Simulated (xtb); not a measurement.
# GFN0-xTB run of CH4BBrF− (SMILES C[BH-](F)Br)

Aim: the energy change on altering one bond length of CH4BBrF− at GFN0-xTB, from 2 runs. 

Program for the calculation: xtb 6.7.1.

4 further runs of the same task are left out: 4 set aside as unsound or not needed.

### 1 The system as given

CH4BBrF−: 8 atoms, total charge -1, spin state singlet. As SMILES, `C[BH-](F)Br`. The coordinates come from a GFN2-xTB relaxation.

Bond lengths: C1–B2 1.631 Å, B2–F3 1.405 Å, B2–Br4 2.069 Å, C1–H5 1.092 Å, C1–H6 1.092 Å, C1–H7 1.093 Å, B2–H8 1.212 Å. Some angles: C1–B2–F3 111.4°, C1–B2–Br4 107.9°, F3–B2–Br4 107.1°, C1–B2–H8 114.2°, F3–B2–H8 109.8°, Br4–B2–H8 106.2°, B2–C1–H5 111.8°, B2–C1–H6 112.0°, B2–C1–H7 110.7°, H5–C1–H6 107.5°.

### 2 Energy and gradient at GFN0-xTB

The input, coord:

```
$coord
     -0.308119844620      1.590034458521      0.350978833127  c
      0.622400196407     -1.261581160800     -0.356326758059  b
      1.974726005711     -2.362157655782      1.646953009395  f
     -2.563602460667     -3.454003616068     -0.932145205494  br
     -1.438005991795      2.425331200128     -1.161350087150  h
     -1.449911266380      1.628528179680      2.070440633924  h
      1.313718704579      2.830677453861      0.666393020588  h
      1.848832451289     -1.396828859540     -2.284943446330  h
$end
```

Command:

```console
$ xtb coord -c -1 --grad --gfn 0 > xtb.out 2> xtb.err
```

The log of the run, shortened:

```text
* xtb version 6.7.1
[...]
          :  # basis functions                  30          :
[...]
          :  # electrons                        26          :
[...]
 Zeroth order Hamiltonian       ...        0 min,  0.000 sec ( 12.135%)
[...]
         ::                     SUMMARY                     ::
         :::::::::::::::::::::::::::::::::::::::::::::::::::::
         :: total energy             -14.702883427437 Eh    ::
         :: gradient norm              0.022767213103 Eh/a0 ::
         :: HOMO-LUMO gap              6.355506106607 eV    ::
         ::.................................................::
         :: H0 energy                -13.581821267095 Eh    ::
         :: repulsion energy           0.093745519492 Eh    ::
         :: electrostat energy        -1.187821132921 Eh    ::
         :: -> Gsolv                   0.000000000000 Eh    ::
         ::    -> Gsasa                0.000000000000 Eh    ::
         ::    -> Gshift               0.000000000000 Eh    ::
         :: dispersion energy         -0.001854861562 Eh    ::
         :: short-range corr.         -0.025131685352 Eh    ::
         :: add. restraining           0.000000000000 Eh    ::
         :: total charge              -1.000000000000 e     ::
         :::::::::::::::::::::::::::::::::::::::::::::::::::::
[...]
        13        2.0000           -0.4141345             -11.2692 (HOMO)
        14                         -0.1805739              -4.9137 (LUMO)
[...]
     #   Z          covCN         q      C6AA      α(0)
     1   6 c        3.683    -0.236    28.425     7.721
     2   5 b        3.362    -0.043    37.739     9.997
     3   9 f        0.739    -0.279    12.134     4.013
     4  35 br       0.870    -0.427   192.479    22.383
     5   1 h        0.924    -0.006     3.168     2.784
     6   1 h        0.924     0.015     2.817     2.625
     7   1 h        0.924    -0.017     3.379     2.875
     8   1 h        0.920    -0.007     3.175     2.787
[...]
     #   Z sym  total        # sym  WBO       # sym  WBO       # sym  WBO
 ---------------------------------------------------------------------------
     1   6 c    3.854 --     5 h    0.984     6 h    0.981     7 h    0.980
                             2 b    0.882
     2   5 b    3.095 --     1 c    0.882     8 h    0.847     3 f    0.715
                             4 br   0.649
     3   9 f    0.771 --     2 b    0.715
     4  35 br   0.722 --     2 b    0.649
     5   1 h    0.985 --     1 c    0.984
     6   1 h    0.986 --     1 c    0.981
     7   1 h    0.987 --     1 c    0.980
     8   1 h    0.883 --     2 b    0.847
 ---------------------------------------------------------------------------
[...]
          | TOTAL ENERGY              -14.702883427437 Eh   |
          | GRADIENT NORM               0.022767213103 Eh/α |
          | HOMO-LUMO GAP               6.355506106607 eV   |
           -------------------------------------------------
[...]
```

Standard error:

```text
normal termination of xtb
```

It took 0.025 s on 1 thread of Intel Xeon Platinum 8488C (Sapphire Rapids), shared host.

### 3 The distorted shape at the same level

The input, detailed.inp:

```
$chrg -1
$spin 0
$end
```

The input, start.xyz:

```xyz
8

C      0.554451     0.310980     1.146089
B      1.046861    -1.198030     0.771799
F      1.762481    -1.780430     1.831889
Br    -0.639099    -2.358210     0.467089
H     -0.760960     1.283430    -0.614560
H     -0.049759     0.331350     2.055989
H      1.412691     0.967500     1.312999
H      1.695861    -1.269600    -0.248781
```

Command:

```console
$ xtb start.xyz --gfn0 --input detailed.inp --grad > out.txt
```

The log of the run, shortened:

```text
* xtb version 6.7.1
[...]
          :  # basis functions                  30          :
[...]
          :  # electrons                        26          :
[...]
 Zeroth order Hamiltonian       ...        0 min,  0.000 sec ( 11.359%)
[...]
         ::                     SUMMARY                     ::
         :::::::::::::::::::::::::::::::::::::::::::::::::::::
         :: total energy             -14.573077748887 Eh    ::
         :: gradient norm              0.062870850810 Eh/a0 ::
         :: HOMO-LUMO gap              1.068654185622 eV    ::
         ::.................................................::
         :: H0 energy                -13.422292351709 Eh    ::
         :: repulsion energy           0.075123205663 Eh    ::
         :: electrostat energy        -1.199037434293 Eh    ::
         :: -> Gsolv                   0.000000000000 Eh    ::
         ::    -> Gsasa                0.000000000000 Eh    ::
         ::    -> Gshift               0.000000000000 Eh    ::
         :: dispersion energy         -0.002119146745 Eh    ::
         :: short-range corr.         -0.024752021803 Eh    ::
         :: add. restraining           0.000000000000 Eh    ::
         :: total charge              -1.000000000000 e     ::
         :::::::::::::::::::::::::::::::::::::::::::::::::::::
[...]
        13        2.0000           -0.4151253             -11.2961 (HOMO)
        14                         -0.3758530             -10.2275 (LUMO)
[...]
     #   Z          covCN         q      C6AA      α(0)
     1   6 C        2.758    -0.313    38.795    10.167
     2   5 B        3.362    -0.017    36.938     9.890
     3   9 F        0.739    -0.271    12.044     3.998
     4  35 Br       0.870    -0.395   191.566    22.330
     5   1 H        0.000    -0.128    16.528     7.434
     6   1 H        0.924     0.069     2.097     2.264
     7   1 H        0.924     0.038     2.482     2.464
     8   1 H        0.920     0.017     2.782     2.609
[...]
          | TOTAL ENERGY              -14.573077748887 Eh   |
          | GRADIENT NORM               0.062870850810 Eh/α |
          | HOMO-LUMO GAP               1.068654185622 eV   |
           -------------------------------------------------
[...]
```

Standard error:

```text
normal termination of xtb
```

Run time: 0.025 s. Hardware: 1 thread of Intel Xeon Platinum 8488C (Sapphire Rapids), shared host.

### 4 Outcome

Level: GFN0-xTB.

```
                                                         quantity         value
                                        first shape: total energy  -14.70288 Eh
                                         first shape: HOMO energy     -11.27 eV
                                         first shape: LUMO energy      -4.91 eV
                                       first shape: HOMO–LUMO gap       6.36 eV
                                   first shape: dispersion energy  -4.87 kJ/mol
                            first shape: largest force on an atom    0.797 eV/Å
                      first shape: mean polarisability (D4 model)    55.2 bohr³
                                    distorted shape: total energy  -14.57308 Eh
                                     distorted shape: HOMO energy     -11.30 eV
                                     distorted shape: LUMO energy     -10.23 eV
                                   distorted shape: HOMO–LUMO gap       1.07 eV
                               distorted shape: dispersion energy  -5.56 kJ/mol
                        distorted shape: largest force on an atom    2.185 eV/Å
                  distorted shape: mean polarisability (D4 model)    61.2 bohr³
energy change with the C1–H5 bond stretched from 1.092 to 2.403 Å      3.532 eV
```

In words: With the C1–H5 bond stretched from 1.092 to 2.403 Å the energy rises by 3.53 eV (81 kcal/mol). The first shape isn't relaxed at this level, so the change isn't measured from a minimum. The largest force (first shape) is 0.80 eV/Å: the shape isn't a stationary point for this species at this level.
